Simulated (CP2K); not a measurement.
**One shape, several levels: singlet GeSiH4F−**

Wanted: a comparison of 3 runs (BLYP-D3(BJ)/DZVP-MOLOPT-SR-GTH, PBE/DZVP-MOLOPT-SR-GTH, PBE/TZV2P-MOLOPT-PBE-GTH) of singlet GeSiH4F−. 

The calculation is run with CP2K 2026.2.

### Step 1. Starting point

GeSiH4F−: 7 atoms, total charge -1, spin state singlet. SMILES of the parent species: `F[SiH][GeH3]`. Geometry: relaxed at PBE0-D4/def2-TZVP. That shape belongs to the parent species and isn't relaxed for this state.

Bond lengths: F1–Si2 1.610 Å, Si2–Ge3 2.386 Å, Si2–H4 1.494 Å, Ge3–H5 1.538 Å, Ge3–H6 1.535 Å, Ge3–H7 1.540 Å. Angles: F1–Si2–Ge3 110.1°, F1–Si2–H4 106.6°, Ge3–Si2–H4 113.1°, Si2–Ge3–H5 107.6°, Si2–Ge3–H6 109.9°, Si2–Ge3–H7 112.2°, H5–Ge3–H6 109.0°, H5–Ge3–H7 109.1°, H6–Ge3–H7 109.0°.

### Step 2. The energy at BLYP-D3(BJ)/DZVP-MOLOPT-SR-GTH (core potential) (run 1)

Input file qs.inp:

```
&global
  project qs
  run_type ENERGY
  print_level MEDIUM
&end
&force_eval
  method QS
  &dft
    basis_set_file_name BASIS_MOLOPT
    potential_file_name GTH_POTENTIALS
    charge -1
    &qs
      method GPW
      eps_default 1.0E-10
    &end
    # real-space grids
    &mgrid
      cutoff 400
      rel_cutoff 50
      ngrids 4
    &end
    &poisson
      periodic NONE
      poisson_solver WAVELET
    &end
    # SCF settings
    &scf
      scf_guess ATOMIC
      eps_scf 1.0E-06
      max_scf 100
      added_mos 3
      &diagonalization
        algorithm STANDARD
      &end
      &mixing
        method BROYDEN_MIXING
        alpha 0.3
        nbuffer 8
      &end
    &end
    &xc
      &xc_functional BLYP
      &end
      &vdw_potential
        potential_type PAIR_POTENTIAL
        &pair_potential
          type DFTD3(BJ)
          parameter_file_name dftd3.dat
          reference_functional BLYP
          r_cutoff 15
        &end
      &end
    &end
    # extra output
    &print
      &moments
        periodic F
        reference COM
        max_moment 1
      &end
      &mo ON
        energies T
        occupation_numbers T
        ndigits 6
        &each
          qs_scf 0
        &end
        add_last NUMERIC
      &end
      &hirshfeld OFF
      &end
    &end
  &end
  # structure
  &subsys
    &cell
      abc 14.1 14.1 14.1
      periodic NONE
    &end
    &coord
      SCALED T
      F    0.40855674   0.38080851   0.60374113
      Si   0.40485461   0.42741135   0.49956383
      Ge   0.49096809   0.57307801   0.49798936
      H    0.44421631   0.35519858   0.43273404
      H    0.48784043   0.61221277   0.39625887
      H    0.44381915   0.64480142   0.56498936
      H    0.59514539   0.55975177   0.52791844
    &end
    &kind F
      basis_set DZVP-MOLOPT-SR-GTH-q7
      potential GTH-BLYP-q7
    &end
    &kind Si
      basis_set DZVP-MOLOPT-SR-GTH-q4
      potential GTH-BLYP-q4
    &end
    &kind Ge
      basis_set DZVP-MOLOPT-SR-GTH-q4
      potential GTH-BLYP-q4
    &end
    &kind H
      basis_set DZVP-MOLOPT-SR-GTH-q1
      potential GTH-BLYP-q1
    &end
  &end
&end
```

Launch:

```console
$ OMP_NUM_THREADS=1 cp2k.psmp qs.inp > qs.out
```

Standard output:

```text
CP2K| version string:                                       CP2K version 2026.2
[...]
 GLOBAL| Method name                                                        CP2K
[...]
 GLOBAL| Run type                                                         ENERGY
[...]
 DFT| Spin restricted Kohn-Sham (RKS) calculation                            RKS
 DFT| Multiplicity                                                             1
[...]
 DFT| Charge                                                                  -1
[...]
 FUNCTIONAL| BECKE88:
 FUNCTIONAL| LYP:
[...]
 QS| Method:                                                                 GPW
[...]
 QS| Density cutoff [a.u.]:                                                200.0
[...]
 QS| Relative density cutoff [a.u.]:                                        25.0
[...]
                             - Atoms:                                          7
[...]
                             - Spherical basis functions:                     59
[...]
 Number of electrons:                                                         20
[...]
     1 NoMix/Diag. 0.30E+00   12.6     1.07557346       -34.0859028666 -3.41E+01
[...]
    42 Broy./Diag. 0.30E+00   12.1     0.00000097       -34.3873610143  2.81E-06
  *** SCF run converged in    42 steps ***
[...]
  Overlap energy of the core charge distribution:               0.00000187969514
  Self energy of the core charge distribution:                -88.89833732828114
  Core Hamiltonian energy:                                     24.75604859995646
  Hartree energy:                                              38.40813709677597
  Exchange-correlation energy:                                 -8.64247844391540
  Dispersion energy:                                           -0.01073281848531
  Total energy:                                               -34.38736101425427
[...]
  Dipole moment [Debye]
    X=  0.2554099E+01 Y=  0.3642300E+01 Z=  0.2335732E+00  Total=      4.4546969
 ENERGY| Total FORCE_EVAL ( QS ) energy [hartree]            -34.387361014254267
[...]
```

Wall time 8.5 min (1 thread of Intel Xeon at 2.70GHz, shared host); peak memory 3.8 GiB.

### Step 3. The energy at PBE/DZVP-MOLOPT-SR-GTH (core potential) (run 2)

Input file job.inp:

```
&GLOBAL
  PROJECT job
  RUN_TYPE ENERGY
  PRINT_LEVEL MEDIUM
&END

&FORCE_EVAL
  METHOD Quickstep
  &DFT
    BASIS_SET_FILE_NAME BASIS_MOLOPT
    POTENTIAL_FILE_NAME GTH_POTENTIALS
    CHARGE -1
    &QS
      METHOD GPW
      EPS_DEFAULT 1.0E-10
    &END
    # real-space grids
    &MGRID
      CUTOFF 400
      REL_CUTOFF 50
      NGRIDS 4
    &END
    &POISSON
      PERIODIC NONE
      POISSON_SOLVER WAVELET
    &END
    # SCF settings
    &SCF
      SCF_GUESS ATOMIC
      EPS_SCF 1.0E-06
      MAX_SCF 100
      ADDED_MOS 3
      &DIAGONALIZATION
        ALGORITHM STANDARD
      &END
      &MIXING
        METHOD BROYDEN_MIXING
        ALPHA 0.3
        NBUFFER 4
      &END
    &END
    # exchange and correlation
    &XC
      &XC_FUNCTIONAL PBE
      &END
    &END
    # extra output
    &PRINT
      &MOMENTS
        PERIODIC F
        REFERENCE COM
        MAX_MOMENT 1
      &END
      &MO ON
        ENERGIES T
        OCCUPATION_NUMBERS T
        NDIGITS 6
        &EACH
          QS_SCF 0
        &END
        ADD_LAST NUMERIC
      &END
      &HIRSHFELD OFF
      &END
    &END
  &END
  &SUBSYS
    # vacuum box
    &CELL
      ABC 14.1 14.1 14.1
      PERIODIC NONE
    &END
    &COORD
      F      5.760650     5.369400     8.512750
      Si     5.708450     6.026500     7.043850
      Ge     6.922650     8.080400     7.021650
      H      6.263450     5.008300     6.101550
      H      6.878550     8.632200     5.587250
      H      6.257850     9.091700     7.966350
      H      8.391550     7.892500     7.443650
    &END
    &KIND F
      BASIS_SET DZVP-MOLOPT-SR-GTH-q7
      POTENTIAL GTH-PBE-q7
    &END
    &KIND Si
      BASIS_SET DZVP-MOLOPT-SR-GTH-q4
      POTENTIAL GTH-PBE-q4
    &END
    &KIND Ge
      BASIS_SET DZVP-MOLOPT-SR-GTH-q4
      POTENTIAL GTH-PBE-q4
    &END
    &KIND H
      BASIS_SET DZVP-MOLOPT-SR-GTH-q1
      POTENTIAL GTH-PBE-q1
    &END
  &END
&END
```

Launch:

```console
$ OMP_NUM_THREADS=1 cp2k.psmp -i job.inp -o job.out
```

Standard output:

```text
CP2K| version string:                                       CP2K version 2026.2
[...]
 GLOBAL| Method name                                                        CP2K
[...]
 GLOBAL| Run type                                                         ENERGY
[...]
 DFT| Spin restricted Kohn-Sham (RKS) calculation                            RKS
 DFT| Multiplicity                                                             1
[...]
 DFT| Charge                                                                  -1
[...]
 FUNCTIONAL| PBE:
 QS| Method:                                                                 GPW
[...]
 QS| Density cutoff [a.u.]:                                                200.0
[...]
 QS| Relative density cutoff [a.u.]:                                        25.0
[...]
                             - Atoms:                                          7
[...]
                             - Spherical basis functions:                     59
[...]
 Number of electrons:                                                         20
[...]
     1 NoMix/Diag. 0.30E+00   15.7     1.04004809       -34.1229805830 -3.41E+01
[...]
    28 Broy./Diag. 0.30E+00   11.2     0.00000086       -34.4180408424  3.41E-06
  *** SCF run converged in    28 steps ***
[...]
  Overlap energy of the core charge distribution:               0.00000187987590
  Self energy of the core charge distribution:                -88.57068518668895
  Core Hamiltonian energy:                                     24.64165922667916
  Hartree energy:                                              38.18264795839221
  Exchange-correlation energy:                                 -8.67166472065876
  Total energy:                                               -34.41804084240045
[...]
                     Mulliken Population Analysis
 #  Atom  Element  Kind  Atomic population                           Net charge
       1     F        1          7.397948                             -0.397948
       2     Si       2          4.359271                             -0.359271
       3     Ge       3          4.403567                             -0.403567
       4     H        4          0.981412                              0.018588
       5     H        4          0.947356                              0.052644
       6     H        4          0.946206                              0.053794
       7     H        4          0.964240                              0.035760
 # Total charge                             20.000000                 -1.000000
[...]
 ENERGY| Total FORCE_EVAL ( QS ) energy [hartree]            -34.418040842400451
[...]
```

It took 5.5 min on 1 thread of Intel Xeon at 2.70GHz, shared host; peak memory 3.1 GiB.

### Step 4. A single-point energy at PBE/TZV2P-MOLOPT-PBE-GTH (core potential) (run 3)

Input file molecule.xyz:

```xyz
7

F     -0.828200    -1.797600     1.409500
Si    -0.880400    -1.140500    -0.059400
Ge     0.333800     0.913400    -0.081600
H     -0.325400    -2.158700    -1.001700
H      0.289700     1.465200    -1.516000
H     -0.331000     1.924700     0.863100
H      1.802700     0.725500     0.340400
```

Input file mol.inp:

```
&GLOBAL
    PROJECT_NAME mol
    RUN_TYPE ENERGY
    PRINT_LEVEL MEDIUM
&END

&FORCE_EVAL
    METHOD QUICKSTEP
    &DFT
        BASIS_SET_FILE_NAME BASIS_MOLOPT_UZH
        POTENTIAL_FILE_NAME POTENTIAL_UZH
        CHARGE -1
        MULTIPLICITY 1
        ! Quickstep
        &QS
            METHOD GPW
            EPS_DEFAULT 1.0E-10
        &END
        &MGRID
            CUTOFF 400
            REL_CUTOFF 50
            NGRIDS 4
        &END
        ! isolated system
        &POISSON
            PERIODIC NONE
            POISSON_SOLVER WAVELET
        &END
        ! SCF settings
        &SCF
            SCF_GUESS ATOMIC
            EPS_SCF 1.0E-06
            MAX_SCF 40
            &OT ON
                MINIMIZER DIIS
                PRECONDITIONER FULL_ALL
            &END
            &OUTER_SCF
                EPS_SCF 1.0E-06
                MAX_SCF 5
            &END
        &END
        ! functional
        &XC
            &XC_FUNCTIONAL PBE
            &END
        &END
        &PRINT
            &MOMENTS
                PERIODIC F
                REFERENCE COM
                MAX_MOMENT 1
            &END
            &MO_CUBES
                NLUMO 1
                NHOMO -1
                WRITE_CUBE F
            &END
            &HIRSHFELD OFF
            &END
        &END
    &END
    &SUBSYS
        ! vacuum box
        &CELL
            ABC [angstrom] 14.1 14.1 14.1
            PERIODIC NONE
        &END
        &TOPOLOGY
            COORD_FILE_NAME molecule.xyz
            COORD_FILE_FORMAT XYZ
            &CENTER_COORDINATES
            &END
        &END
        &KIND F
            BASIS_SET TZV2P-MOLOPT-PBE-GTH-q7
            POTENTIAL GTH-PBE-q7
        &END
        &KIND Si
            BASIS_SET TZV2P-MOLOPT-PBE-GTH-q4
            POTENTIAL GTH-PBE-q4
        &END
        &KIND Ge
            BASIS_SET TZV2P-MOLOPT-PBE-GTH-q4
            POTENTIAL GTH-PBE-q4
        &END
        &KIND H
            BASIS_SET TZV2P-MOLOPT-PBE-GTH-q1
            POTENTIAL GTH-PBE-q1
        &END
    &END
&END
```

Launch:

```console
$ OMP_NUM_THREADS=1 cp2k.psmp -i mol.inp -o mol.out
```

Standard output:

```text
CP2K| version string:                                       CP2K version 2026.2
[...]
 GLOBAL| Method name                                                        CP2K
[...]
 GLOBAL| Run type                                                         ENERGY
[...]
 DFT| Spin restricted Kohn-Sham (RKS) calculation                            RKS
 DFT| Multiplicity                                                             1
[...]
 DFT| Charge                                                                  -1
[...]
 FUNCTIONAL| PBE:
 QS| Method:                                                                 GPW
[...]
 QS| Density cutoff [a.u.]:                                                200.0
[...]
 QS| Relative density cutoff [a.u.]:                                        25.0
[...]
                             - Atoms:                                          7
[...]
                             - Spherical basis functions:                    143
[...]
 Number of electrons:                                                         20
[...]
     1 OT DIIS     0.15E+00   12.9     0.09549518       -33.2128656495 -3.32E+01
[...]
    23 OT DIIS     0.15E+00    9.0     0.00000067       -34.4538520934 -5.69E-11
  *** SCF run converged in    23 steps ***
[...]
  Overlap energy of the core charge distribution:               0.00000193387047
  Self energy of the core charge distribution:                -88.58839836649948
  Core Hamiltonian energy:                                     24.41012711210761
  Hartree energy:                                              38.33871458282434
  Exchange-correlation energy:                                 -8.61429735570576
  Total energy:                                               -34.45385209340281
[...]
                     Mulliken Population Analysis
 #  Atom  Element  Kind  Atomic population                           Net charge
       1     F        1          7.395935                             -0.395935
       2     Si       2          3.974900                              0.025100
       3     Ge       3          4.293067                             -0.293067
       4     H        4          1.115234                             -0.115234
       5     H        4          1.072288                             -0.072288
       6     H        4          1.078641                             -0.078641
       7     H        4          1.069935                             -0.069935
 # Total charge                             20.000000                 -1.000000
[...]
 HOMO - LUMO gap [eV] :    2.232381
 ENERGY| Total FORCE_EVAL ( QS ) energy [hartree]            -34.453852093402809
[...]
```

Run time: 3.7 min. Hardware: 1 thread of Intel Xeon at 2.70GHz, shared host; peak memory 1.9 GiB.

### Step 5. Overview of the runs

```csv
run,level,core potential,mixing buffer,energy (Eh),HOMO energy (eV),LUMO energy (eV),HOMO–LUMO gap (eV),wall time
1,BLYP-D3(BJ)/DZVP-MOLOPT-SR-GTH (core potential),GTH-BLYP,8,-34.387361,2.69,5.24,2.56,8.5 min
2,PBE/DZVP-MOLOPT-SR-GTH (core potential),GTH-PBE,4,-34.418041,2.48,4.98,2.50,5.5 min
3,PBE/TZV2P-MOLOPT-PBE-GTH (core potential),GTH-PBE,–,-34.453852,1.70,3.93,2.23,3.7 min
```

### Step 6. Results

| quantity | value |
| --- | --- |
| run 3: total energy | -34.45385 Eh |
| run 3: HOMO energy | 1.70 eV |
| run 3: LUMO energy | 3.93 eV |
| run 3: HOMO–LUMO gap (to an unbound level, set by the basis) | 2.23 eV |

What this shows: The HOMO–LUMO gap runs from 2.23 eV (PBE/TZV2P-MOLOPT-PBE-GTH) to 2.56 eV (BLYP-D3(BJ)/DZVP-MOLOPT-SR-GTH). The two ends differ in method and basis. The empty levels of an anion lie above zero and hang on the basis. Totals of different functionals can't be ranked against each other. In runs 1, 2, 3 the HOMO lies above zero, so the outermost electron may be held by the basis alone. All runs together took 18 min, the longest 8.5 min.
